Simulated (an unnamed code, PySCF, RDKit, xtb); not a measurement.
# C4H7K: a search for the lowest isomer, part 2 of 3

Task: start from the formula C4H7K, draw up candidate structures, narrow them down in stages, and characterise the one that lies lowest at 298.15 K.

xtb, the unnamed code and PySCF; isolated molecules.

## (7) The relaxed candidates

```
 label     spin  r2SCAN-D4/def2-SVP (kcal/mol)  PBE0-D3(BJ)/def2-SVP, relaxed (kcal/mol)  time                    note
c061ar  singlet                           -8.4                                       0.0  13 s                        
 c061a  singlet                            2.8                                       0.0  53 s  same minimum as c061ar
 c061b  singlet                            3.7                                       0.0  94 s  same minimum as c061ar
 c585a  singlet                            0.0                                       0.2  39 s  same minimum as c585ar
c585ar  singlet                           -7.9                                       0.2  17 s                        
c008ar  singlet                           -5.2                                       2.9  23 s
```

c061ar: Bond lengths: C1–C2 1.403 Å, C2–C3 1.514 Å, C2–C4 1.402 Å, C1–K5 2.804 Å, C2–K5 2.797 Å, C4–K5 2.805 Å, C1–H6 1.100 Å, C1–H7 1.094 Å, C3–H8 1.101 Å, C3–H9 1.102 Å, C3–H10 1.102 Å, C4–H11 1.094 Å, C4–H12 1.100 Å. Some angles: C1–C2–C3 116.8°, C1–C2–C4 126.3°, C1–C2–K5 75.8°, C3–C2–C4 116.8°, C3–C2–K5 119.1°, C4–C2–K5 75.8°, C2–C1–K5 75.2°, C2–C4–K5 75.2°, C1–K5–C2 29.0°, C1–K5–C4 53.0°.

c061a: Bond lengths: C1–C2 1.402 Å, C2–C3 1.515 Å, C2–C4 1.402 Å, C1–K5 2.805 Å, C2–K5 2.796 Å, C4–K5 2.805 Å, C1–H6 1.100 Å, C1–H7 1.094 Å, C3–H8 1.102 Å, C3–H9 1.102 Å, C3–H10 1.102 Å, C4–H11 1.094 Å, C4–H12 1.100 Å. Some angles: C1–C2–C3 116.8°, C1–C2–C4 126.3°, C1–C2–K5 75.8°, C3–C2–C4 116.8°, C3–C2–K5 119.0°, C4–C2–K5 75.8°, C2–C1–K5 75.2°, C2–C4–K5 75.2°, C1–K5–C2 29.0°, C1–K5–C4 53.0°.

c061b: Bond lengths: C1–C2 1.402 Å, C2–C3 1.515 Å, C2–C4 1.402 Å, C1–K5 2.805 Å, C2–K5 2.796 Å, C4–K5 2.805 Å, C1–H6 1.094 Å, C1–H7 1.100 Å, C3–H8 1.102 Å, C3–H9 1.102 Å, C3–H10 1.102 Å, C4–H11 1.100 Å, C4–H12 1.094 Å. Some angles: C1–C2–C3 116.8°, C1–C2–C4 126.3°, C1–C2–K5 75.8°, C3–C2–C4 116.8°, C3–C2–K5 119.0°, C4–C2–K5 75.8°, C2–C1–K5 75.2°, C2–C4–K5 75.2°, C1–K5–C2 29.0°, C1–K5–C4 53.0°.

c585a: Bond lengths: C1–C2 1.498 Å, C2–C3 1.391 Å, C3–C4 1.405 Å, C2–K5 2.854 Å, C3–K5 2.774 Å, C4–K5 2.824 Å, C1–H6 1.123 Å, K5–H6 2.639 Å, C1–H7 1.101 Å, C1–H8 1.109 Å, C2–H9 1.093 Å, C3–H10 1.102 Å, C4–H11 1.093 Å, C4–H12 1.098 Å. Some angles: C1–C2–C3 121.3°, C1–C2–K5 88.4°, C3–C2–K5 72.5°, C2–C3–C4 128.3°, C2–C3–K5 78.9°, C4–C3–K5 77.4°, C3–C4–K5 73.5°, C2–K5–C3 28.6°, C2–K5–C4 52.6°, C3–K5–C4 29.1°.

## (8) Vibrations and thermal terms

The lowest few in one piece go on as finalists. Harmonic vibrations at PBE0-D3(BJ)/def2-SVP test each finalist and give the zero-point energy and the thermal terms. The first, c061ar:

input.yaml reads:

```yaml
crystal:
  periodic: [false, false, false]
  atoms:
    - {symbol: C, position_ang: [-0.472130, 2.055634, -1.603964]}
    - {symbol: C, position_ang: [-0.995710, 1.565003, -0.398888]}
    - {symbol: C, position_ang: [-0.059554, 0.753130, 0.471833]}
    - {symbol: C, position_ang: [-2.274250, 1.822703, 0.116279]}
    - {symbol: K, position_ang: [-1.065634, 4.344984, -0.097150]}
    - {symbol: H, position_ang: [-1.165001, 2.388603, -2.390955]}
    - {symbol: H, position_ang: [0.500697, 1.699774, -1.955542]}
    - {symbol: H, position_ang: [-0.296323, 0.857513, 1.542475]}
    - {symbol: H, position_ang: [-0.155073, -0.316090, 0.220693]}
    - {symbol: H, position_ang: [0.994950, 1.030085, 0.314863]}
    - {symbol: H, position_ang: [-2.611205, 1.298563, 1.015347]}
    - {symbol: H, position_ang: [-3.072204, 2.143347, -0.569824]}
basis:
  gaussian:
    orbitals: def2-SVP
hamiltonian:
  xc: {name: PBE0}
  dispersion: d3bj
scf:
  lower_state_search: off
phonons: {}
```

Command:

```
$ dft run input.yaml --threads 2 --pin off --max-ram 4350MiB --events-out events.jsonl --progress --plain --runs-dir runs
```

Log, cut to the lines that bear on the results:

```text
Warning: RAYON_NUM_THREADS=2 ignored (pool sized by the plan → 2); use --threads N
Functional definition: PBE0
  name "PBE0"
[...]
1305 factors; integrals over basis functions are off by at most 3.4e-4 eV
[...]
mean field -20571.00584865 eV, -755.9705214092 hartree, gradient 5.4e-6 eV, S^2 0.000000; 0 other end points of the search recorded, 0 dependent functions left out
[...]
Atom 11 at    -3.072204     2.143347    -0.569824 Å, force    -0.001764    -0.000224     0.000233 eV/Å
Dipole moment:     0.161297     1.539439     0.378011 e Å
Vibrations: 98.87 114.45 205.72 246.45 416.66 435.90 508.11 555.33 555.55 677.07 742.60 871.49 957.26 1025.20 1026.49 1046.66 1327.21 1376.28 1387.30 1444.25 1459.69 1488.52 1570.39 3042.65 3099.60 3108.80 3129.43 3139.91 3216.63 3219.25 cm⁻¹, zero-point energy 2.572283 eV
Checks for a lower state left out: stability, starts, cluster_reference, orbital_swaps, neighbouring_geometries, increment
```

Wall time 2.8 min (2 threads of Arm Neoverse V2, shared host).

## (9) Thermal terms of the finalists

At 298.15 K and 1 atm, ideal gas, rigid rotor and harmonic oscillator:

```
 label                            SMILES     spin  point group  lowest mode (cm⁻¹)  zero-point (kcal/mol)  G − E (kcal/mol)
c061ar       [CH3][C]12[CH2][K]1[CH2]2 ‡  singlet           Cs                  99                   59.3              39.9
c585ar  [H]1[CH2][CH]2[CH]3[CH2][K]123 ‡  singlet           C1                 140                   59.6              39.9
c008ar       [CH3][CH]1[CH]2[CH2][K]12 ‡  singlet           C1                 120                   59.4              39.5
```

Chiral structures get −RT ln 2 for their mirror image.

‡ marks the bonded skeleton alone, with all bonds drawn single: no Lewis structure was assigned that passes a check against the bond lengths.

## (10) Last filter: a higher level

Single points at CCSD(T)/def2-SVP + MP2/def2-TZVPP - MP2/def2-SVP on the refined geometries decide the order.

c061ar, CCSD(T)/def2-SVP:

Edit input.yaml of step 8 so:

```diff
@@ -18,7 +18,4 @@
     orbitals: def2-SVP
-hamiltonian:
-  xc: {name: PBE0}
-  dispersion: d3bj
-scf:
-  lower_state_search: off
-phonons: {}
+correlation:
+  method: ccsd_t
+  frozen_orbitals: {H: 0, C: 1, K: 5}
```

Command:

```
$ dft run input.yaml --threads 2 --pin off --max-ram 4350MiB --events-out events.jsonl --progress --plain --runs-dir runs
```

Log, cut to the lines that bear on the results:

```text
Warning: RAYON_NUM_THREADS=2 ignored (pool sized by the plan → 2); use --threads N
Functional definition: HF
  name "HF"
[...]
1179 factors; integrals over basis functions are off by at most 1.2e-3 eV
[...]
mean field -20529.97598219 eV, -754.4627016280 hartree, gradient 1.9e-6 eV, S^2 0.000000; 1 other end points of the search recorded, 0 dependent functions left out
9 core orbitals not correlated: weight in the atoms' cores, before any rotation towards them, 1.000 or more for the frozen orbitals, at most 0.000 for the correlated occupied ones
reference -20529.97598219 eV, -754.4627016280 hartree; 16, 16 occupied and 90, 90 virtual orbitals, 1179 factors
second order -16.87495652 eV of doubles, -0.00000000 eV of singles
cycle   1  -17.65103847 eV  change   -7.8e-1 eV  update   9.5e-2
[...]
cycle  10  -18.19505880 eV  change    1.5e-5 eV  update   2.0e-5
perturbative correction -0.62641770 eV, -0.0230204259 hartree
Total energy: -20548.79745870 eV, -755.1543781319 hartree
```

Wall time 14 s (2 threads of Arm Neoverse V2, shared host); peak memory 0.62 GiB.

## (11) c061ar at MP2/def2-TZVPP

Edit input.yaml of step 10 so:

```diff
@@ -17,5 +17,6 @@
   gaussian:
-    orbitals: def2-SVP
+    orbitals: def2-TZVPP
+total_charge: 0
 correlation:
-  method: ccsd_t
+  method: mp2
   frozen_orbitals: {H: 0, C: 1, K: 5}
```

Command:

```
$ dft run input.yaml --threads 2 --pin off --max-ram 4350MiB --events-out events.jsonl --progress --plain --runs-dir runs
```

Log, cut to the lines that bear on the results:

```text
Warning: RAYON_NUM_THREADS=2 ignored (pool sized by the plan → 2); use --threads N
[... 2 set-up lines as earlier in the session ...]
[...]
1621 factors; integrals over basis functions are off by at most 1.1e-3 eV
[...]
mean field -20536.70400575 eV, -754.7099519332 hartree, gradient 2.7e-6 eV, S^2 0.000000; 1 other end points of the search recorded, 0 dependent functions left out
9 core orbitals not correlated: weight in the atoms' cores, before any rotation towards them, 1.000 or more for the frozen orbitals, at most 0.000 for the correlated occupied ones
reference -20536.70400575 eV, -754.7099519332 hartree; 16, 16 occupied and 230, 230 virtual orbitals, 1621 factors
second order -23.43847857 eV of doubles, -0.00000000 eV of singles
Total energy: -20560.14248431 eV, -755.5713001334 hartree
```

Run time: 8.1 s. Hardware: 2 threads of Arm Neoverse V2, shared host; peak memory 0.71 GiB.

## (12) c585ar at CCSD(T)/def2-SVP

input.yaml reads:

```yaml
crystal:
  periodic: [false, false, false]
  atoms:
    - {symbol: C, position_ang: [-2.765482, 0.429420, 0.342753]}
    - {symbol: C, position_ang: [-1.756605, 1.462313, -0.055963]}
    - {symbol: C, position_ang: [-0.486714, 1.100468, -0.492418]}
    - {symbol: C, position_ang: [0.139600, -0.154146, -0.403935]}
    - {symbol: K, position_ang: [-0.232575, 0.745182, 2.247378]}
    - {symbol: H, position_ang: [-2.490761, -0.181933, 1.243296]}
    - {symbol: H, position_ang: [-3.744713, 0.875869, 0.574073]}
    - {symbol: H, position_ang: [-2.928912, -0.340674, -0.438692]}
    - {symbol: H, position_ang: [-2.110842, 2.480035, -0.241364]}
    - {symbol: H, position_ang: [0.138834, 1.926082, -0.867368]}
    - {symbol: H, position_ang: [1.107860, -0.304098, -0.889077]}
    - {symbol: H, position_ang: [-0.472998, -1.059100, -0.292459]}
basis:
  gaussian:
    orbitals: def2-SVP
total_charge: 0
correlation:
  method: ccsd_t
  frozen_orbitals: {H: 0, C: 1, K: 5}
```

Command:

```
$ dft run input.yaml --threads 2 --pin off --max-ram 4350MiB --events-out events.jsonl --progress --plain --runs-dir runs
```

Log, cut to the lines that bear on the results:

```text
Warning: RAYON_NUM_THREADS=2 ignored (pool sized by the plan → 2); use --threads N
[... 2 set-up lines as earlier in the session ...]
[...]
1178 factors; integrals over basis functions are off by at most 1.3e-3 eV
[...]
mean field -20529.88088456 eV, -754.4592068546 hartree, gradient 2.7e-6 eV, S^2 0.000000; 0 other end points of the search recorded, 0 dependent functions left out
9 core orbitals not correlated: weight in the atoms' cores, before any rotation towards them, 1.000 or more for the frozen orbitals, at most 0.000 for the correlated occupied ones
reference -20529.88088456 eV, -754.4592068546 hartree; 16, 16 occupied and 90, 90 virtual orbitals, 1178 factors
second order -16.94179697 eV of doubles, -0.00000000 eV of singles
cycle   1  -17.69932808 eV  change   -7.6e-1 eV  update   9.5e-2
[...]
cycle  12  -18.24647404 eV  change   -1.4e-5 eV  update   2.1e-5
perturbative correction -0.63240216 eV, -0.0232403508 hartree
Total energy: -20548.75976076 eV, -755.1529927583 hartree
```

Wall time 16 s (2 threads of Arm Neoverse V2, shared host); peak memory 0.62 GiB.

## (13) Free energies and the winner

Energies in kcal/mol from c061ar; G adds the thermal terms to the CCSD(T)/def2-SVP + MP2/def2-TZVPP - MP2/def2-SVP energy. The columns left of the relaxed level are at the tight-binding geometries, except for labels with r, relaxed at the screening level.

```
 label                            SMILES     spin  r2SCAN-D4/def2-SVP  PBE0-D3(BJ)/def2-SVP  HF/def2-SVP  MP2/def2-SVP  CCSD(T)/def2-SVP + MP2/def2-TZVPP - MP2/def2-SVP    G  share at equilibrium     T1
c061ar       [CH3][C]12[CH2][K]1[CH2]2 ‡  singlet                 0.0                   0.0          0.0           0.0                                               0.0  0.0                92.5 %  0.012
c585ar  [H]1[CH2][CH]2[CH]3[CH2][K]123 ‡  singlet                 0.5                   0.2          2.2           0.7                                               1.5  1.5                 7.4 %  0.012
c008ar       [CH3][CH]1[CH]2[CH2][K]12 ‡  singlet                 3.2                   2.9          3.6           3.3                                               4.6  4.2                 0.1 %  0.012
```

‡ marks the bonded skeleton alone, with all bonds drawn single: no Lewis structure was assigned that passes a check against the bond lengths.

Lowest found: c061ar, `[CH3][C]12[CH2][K]1[CH2]2` ‡, a singlet of point group Cs. Bond lengths: C1–C2 1.403 Å, C2–C3 1.514 Å, C2–C4 1.402 Å, C1–K5 2.804 Å, C2–K5 2.797 Å, C4–K5 2.805 Å, C1–H6 1.100 Å, C1–H7 1.094 Å, C3–H8 1.101 Å, C3–H9 1.102 Å, C3–H10 1.102 Å, C4–H11 1.094 Å, C4–H12 1.100 Å. Some angles: C1–C2–C3 116.8°, C1–C2–C4 126.3°, C1–C2–K5 75.8°, C3–C2–C4 116.8°, C3–C2–K5 119.1°, C4–C2–K5 75.8°, C2–C1–K5 75.2°, C2–C4–K5 75.2°, C1–K5–C2 29.0°, C1–K5–C4 53.0°.

```xyz
12

C    -0.4721    2.0556   -1.6040
C    -0.9957    1.5650   -0.3989
C    -0.0596    0.7531    0.4718
C    -2.2742    1.8227    0.1163
K    -1.0656    4.3450   -0.0972
H    -1.1650    2.3886   -2.3910
H     0.5007    1.6998   -1.9555
H    -0.2963    0.8575    1.5425
H    -0.1551   -0.3161    0.2207
H     0.9950    1.0301    0.3149
H    -2.6112    1.2986    1.0153
H    -3.0722    2.1433   -0.5698
```

‡ marks the bonded skeleton alone, with all bonds drawn single: no Lewis structure was assigned that passes a check against the bond lengths.

## (14) Density, orbitals and dipole (PBE0/def2-TZVPD)

input.yaml reads:

```yaml
basis:
  gaussian: {orbitals: def2-TZVPD}
crystal:
  periodic: [false, false, false]
  atoms:
    - {symbol: C, position_ang: [-0.472130, 2.055634, -1.603964]}
    - {symbol: C, position_ang: [-0.995710, 1.565003, -0.398888]}
    - {symbol: C, position_ang: [-0.059554, 0.753130, 0.471833]}
    - {symbol: C, position_ang: [-2.274250, 1.822703, 0.116279]}
    - {symbol: K, position_ang: [-1.065634, 4.344984, -0.097150]}
    - {symbol: H, position_ang: [-1.165001, 2.388603, -2.390955]}
    - {symbol: H, position_ang: [0.500697, 1.699774, -1.955542]}
    - {symbol: H, position_ang: [-0.296323, 0.857513, 1.542475]}
    - {symbol: H, position_ang: [-0.155073, -0.316090, 0.220693]}
    - {symbol: H, position_ang: [0.994950, 1.030085, 0.314863]}
    - {symbol: H, position_ang: [-2.611205, 1.298563, 1.015347]}
    - {symbol: H, position_ang: [-3.072204, 2.143347, -0.569824]}
output: {forces: true, orbitals: {seedname: orbitals}}
hamiltonian: {xc: {name: PBE0}}
```

Command:

```
$ dft run input.yaml --threads 2 --pin off --max-ram 4350MiB --events-out events.jsonl --progress --plain --runs-dir runs
```

Log, cut to the lines that bear on the results:

```text
Warning: RAYON_NUM_THREADS=2 ignored (pool sized by the plan → 2); use --threads N
[... 2 set-up lines as earlier in the session ...]
[...]
1428 factors; their error is unknown
[...]
mean field -20577.74350849 eV, -756.2181258416 hartree, gradient 4.2e-5 eV, S^2 0.000000; 0 other end points of the search recorded, 0 dependent functions left out
[...]
reference -20577.74355908 eV, -756.2181277005 hartree; 25, 25 occupied and 222, 222 virtual orbitals, 1428 factors
[...]
Atom 7 at    -0.296323     0.857513     1.542475 Å, force     0.044664    -0.016338    -0.257044 eV/Å
Atom 8 at    -0.155073    -0.316090     0.220693 Å, force     0.012132     0.259555     0.049913 eV/Å
Atom 9 at     0.994950     1.030085     0.314863 Å, force    -0.253734    -0.056487     0.026775 eV/Å
Atom 10 at    -2.611205     1.298563     1.015347 Å, force     0.113572     0.164226    -0.255935 eV/Å
Atom 11 at    -3.072204     2.143347    -0.569824 Å, force     0.224837    -0.064068     0.200631 eV/Å
Dipole moment:     0.151112     1.577416     0.372365 e Å
```

Wall time 11 s (2 threads of Arm Neoverse V2, shared host); peak memory 0.75 GiB.

## (15) Frequencies after a tight-binding relaxation (GFN2-xTB)

start.xyz reads:

```xyz
12
c061ar
C     -0.472130     2.055634    -1.603964
C     -0.995710     1.565003    -0.398888
C     -0.059554     0.753130     0.471833
C     -2.274250     1.822703     0.116279
K     -1.065634     4.344984    -0.097150
H     -1.165001     2.388603    -2.390955
H      0.500697     1.699774    -1.955542
H     -0.296323     0.857513     1.542475
H     -0.155073    -0.316090     0.220693
H      0.994950     1.030085     0.314863
H     -2.611205     1.298563     1.015347
H     -3.072204     2.143347    -0.569824
```

Command:

```
$ xtb start.xyz --gfn 2 --ohess tight
```

Log, cut to the lines that bear on the results:

```text
[...]
         ::                     SUMMARY                     ::
         :::::::::::::::::::::::::::::::::::::::::::::::::::::
         :: total energy             -12.268284107138 Eh    ::
         :: gradient norm              0.000041004585 Eh/a0 ::
         :: HOMO-LUMO gap              0.881054675649 eV    ::
         ::.................................................::
         :: SCC energy               -12.477369474808 Eh    ::
         :: -> isotropic ES            0.040882600996 Eh    ::
         :: -> anisotropic ES          0.006067312854 Eh    ::
         :: -> anisotropic XC          0.008276581358 Eh    ::
         :: -> dispersion             -0.006699955959 Eh    ::
         :: repulsion energy           0.209085367670 Eh    ::
         :: add. restraining           0.000000000000 Eh    ::
         :: total charge               0.000000000000 e     ::
         :::::::::::::::::::::::::::::::::::::::::::::::::::::
[...]
          | TOTAL ENERGY              -12.268284107124 Eh   |
          | TOTAL ENTHALPY            -12.167260960780 Eh   |
          | TOTAL FREE ENERGY         -12.208011603987 Eh   |
          | GRADIENT NORM               0.000041023748 Eh/α |
[...]
```

(Part 2 of 3 ends here.)
